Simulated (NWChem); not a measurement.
Molecule: C2H2I2; SMILES C(/I)=C/I

Program: NWChem. Geometry: optimised at PBE0/def2-SVP. def2 effective core potentials on I; no spin-orbit coupling. Level PBE/def2-SVP: energy and gradient on several grids; changes count from the extra-fine grid, which is no exact limit either.

```json
[
 {"grid": "xcoarse", "size of the energy change (μHa)": "2000", "largest change of a gradient component (μHa/bohr)": "2000"},
 {"grid": "coarse", "size of the energy change (μHa)": "20", "largest change of a gradient component (μHa/bohr)": "600"},
 {"grid": "medium", "size of the energy change (μHa)": "< 10", "largest change of a gradient component (μHa/bohr)": "100"},
 {"grid": "fine", "size of the energy change (μHa)": "< 10", "largest change of a gradient component (μHa/bohr)": "< 30"},
 {"grid": "xfine", "size of the energy change (μHa)": "< 10", "largest change of a gradient component (μHa/bohr)": "< 30"}
]
```
